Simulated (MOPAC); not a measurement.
**PM3 run of doublet C3H4AlF+**

Wanted: a structure relaxation of doublet C3H4AlF+. 

The calculation is run with MOPAC 23.2.5.

3 further runs of the same task are left out: 1 that didn't finish, 2 set aside as unsound or not needed.

### Step 1. The structure to begin with

The species is C3H4AlF+ (9 atoms), meant as a doublet with charge +1. As SMILES of the parent species, `C#[C][Al]([CH3])[F]`. The shape was relaxed beforehand at PM3. The run starts from this shape.

Bond lengths: C1–C2 1.194 Å, C2–Al3 1.767 Å, Al3–C4 1.893 Å, Al3–F5 1.661 Å, C1–H6 1.066 Å, C4–H7 1.095 Å, C4–H8 1.092 Å, C4–H9 1.090 Å. Some angles: C1–C2–Al3 179.0°, C2–Al3–C4 124.5°, C2–Al3–F5 118.7°, C4–Al3–F5 116.8°, C2–C1–H6 179.9°, Al3–C4–H7 110.1°, Al3–C4–H8 111.3°, Al3–C4–H9 111.6°, H7–C4–H8 107.4°, H7–C4–H9 107.9°.

### Step 2. A structure relaxation at PM3

Input file mol.mop:

```
PM3 GNORM=0.05 CYCLES=300 UHF DOUBLET CHARGE=1 DISP THREADS=1 AUX(PRECISION=6)
C3H4AlF

C      0.192218 +1     2.678209 +1     0.306240 +1
C      0.286793 +1     1.548357 +1    -0.069525 +1
Al     0.410388 +1    -0.131954 +1    -0.601258 +1
C     -0.424111 +1    -1.593853 +1     0.264572 +1
F      1.305811 +1    -0.475492 +1    -1.957514 +1
H      0.109456 +1     3.687149 +1     0.639453 +1
H     -1.270720 +1    -1.950382 +1    -0.330769 +1
H      0.266955 +1    -2.431338 +1     0.383580 +1
H     -0.799746 +1    -1.315700 +1     1.249818 +1
```

Run with:

```bash
$ mopac mol.mop
```

mol.out:

```text
MOPAC v23.2.5
PM3 CALCULATION RESULTS
[...]
 *  GNORM      - EXIT WHEN GRADIENT NORM DROPS BELOW 0.050
[...]
           Empirical Formula: C3 H4 Al F  =     9 atoms
      MOLECULAR POINT GROUP   :   C1
[...]
 CYCLE:     1 TIME:   0.004 TIME LEFT:  2.00D  GRAD.:   153.648 HEAT:  194.5895
[...]
 CYCLE:    52 TIME:   0.000 TIME LEFT:  2.00D  GRAD.:     0.044 HEAT:  170.3414
[...]
     SCF FIELD WAS ACHIEVED
[...]
                              SUM =        170.34139 KCAL/MOL = FINAL HEAT OF FORMATION
          TOTAL ENERGY            =       -898.51333 EV
          ELECTRONIC ENERGY       =      -2252.74610 EV
          CORE-CORE REPULSION     =       1354.23278 EV
          COSMO AREA              =        131.32 SQUARE ANGSTROMS
          COSMO VOLUME            =        119.75 CUBIC ANGSTROMS
          GRADIENT NORM           =          0.04384          =       0.01461 PER ATOM
          IONIZATION POTENTIAL    =         15.677757 EV
          ALPHA SOMO LUMO (EV)    =        -15.678 -7.120
          BETA  SOMO LUMO (EV)    =        -16.134 -7.748
          NO. OF ALPHA ELECTRONS  =         13
          NO. OF BETA  ELECTRONS  =         12
          MOLECULAR WEIGHT        =         86.0445         POINT GROUP:  C1
[...]
                             CARTESIAN COORDINATES
   1    C        0.080043463     2.612071297     0.455981613
   2    C        0.269961889     1.540074964    -0.051361715
   3   Al        0.579106483     0.073635764    -0.808848713
   4    C       -0.509195127    -1.615520415     0.390212966
   5    F        1.284751187    -0.770119224    -2.002125328
   6    H       -0.090534061     3.568896759     0.910002461
   7    H       -1.255808653    -1.756248090    -0.378972972
   8    H        0.355807583    -2.261985616     0.412557453
   9    H       -0.745977397    -1.013797076     1.252905715
           Empirical Formula: C3 H4 Al F  =     9 atoms
      MOLECULAR POINT GROUP   :   C1
[...]
              NET ATOMIC CHARGES AND DIPOLE CONTRIBUTIONS
  ATOM NO.   TYPE          CHARGE      No. of ELECS.   s-Pop       p-Pop
    1          C           0.105431        3.8946     1.24239     2.65218
    2          C          -0.530863        4.5309     1.35263     3.17823
    3         Al           1.141817        1.8582     0.59455     1.26363
    4          C          -0.016551        4.0166     1.20320     2.81336
    5          F          -0.179031        7.1790     1.59252     5.58652
    6          H           0.206753        0.7932     0.79325
    7          H           0.089353        0.9106     0.91065
    8          H           0.091645        0.9084     0.90835
    9          H           0.091445        0.9086     0.90855
 DIPOLE           X         Y         Z       TOTAL
 POINT-CHG.    -1.366    -0.973     1.775     2.442
 HYBRID        -0.456     0.634     0.767     1.095
 SUM           -1.822    -0.339     2.542     3.146
[...]
                    (S**2)  =    0.761623
[...]
 * JOB ENDED NORMALLY *
[...]
```

Wall time 0.18 s (1 thread of Arm Neoverse N1, shared host).

The path in brief:

```tsv
step	energy from the first frame kept (eV)	largest force (eV/Å)
0	0.0000	4.2608
3	-0.8504	3.3454
6	-0.9911	0.4327
9	-1.0088	0.5280
12	-1.0283	0.2115
15	-1.0351	0.1145
18	-1.0413	0.0637
21	-1.0431	0.0620
24	-1.0464	0.1323
27	-1.0495	0.0638
30	-1.0509	0.0329
33	-1.0513	0.0167
36	-1.0514	0.0190
39	-1.0514	0.0189
42	-1.0515	0.0183
45	-1.0515	0.0065
48	-1.0515	0.0022
51	-1.0515	0.0010
```

After the run. Bond lengths: C1–C2 1.201 Å, C2–Al3 1.679 Å, Al3–C4 2.340 Å, Al3–F5 1.623 Å, C1–H6 1.073 Å, C4–H7 1.081 Å, C4–H8 1.080 Å, C4–H9 1.078 Å. Some angles: C1–C2–Al3 177.5°, C2–Al3–C4 108.3°, C2–Al3–F5 150.0°, C4–Al3–F5 101.8°, C2–C1–H6 179.9°, Al3–C4–H7 92.9°, Al3–C4–H8 94.0°, Al3–C4–H9 96.3°, H7–C4–H8 119.3°, H7–C4–H9 119.4°.

### Step 3. Summary of results

Level: PM3.

| quantity | value |
| --- | --- |
| total energy at the end | -33.01976 Eh |
| HOMO energy (over α and β) | -15.68 eV |
| LUMO energy (over α and β) | -7.75 eV |
| heat of formation | 170.3 kcal/mol |
| ⟨S²⟩ | 0.762 |

At the final geometry: Bond lengths: C1–C2 1.201 Å, C2–Al3 1.679 Å, Al3–C4 2.340 Å, Al3–F5 1.623 Å, C1–H6 1.073 Å, C4–H7 1.081 Å, C4–H8 1.080 Å, C4–H9 1.078 Å. Some angles: C1–C2–Al3 177.5°, C2–Al3–C4 108.3°, C2–Al3–F5 150.0°, C4–Al3–F5 101.8°, C2–C1–H6 179.9°, Al3–C4–H7 92.9°, Al3–C4–H8 94.0°, Al3–C4–H9 96.3°, H7–C4–H8 119.3°, H7–C4–H9 119.4°. The optimisation took 51 steps and changed the energy by -1.051 eV.
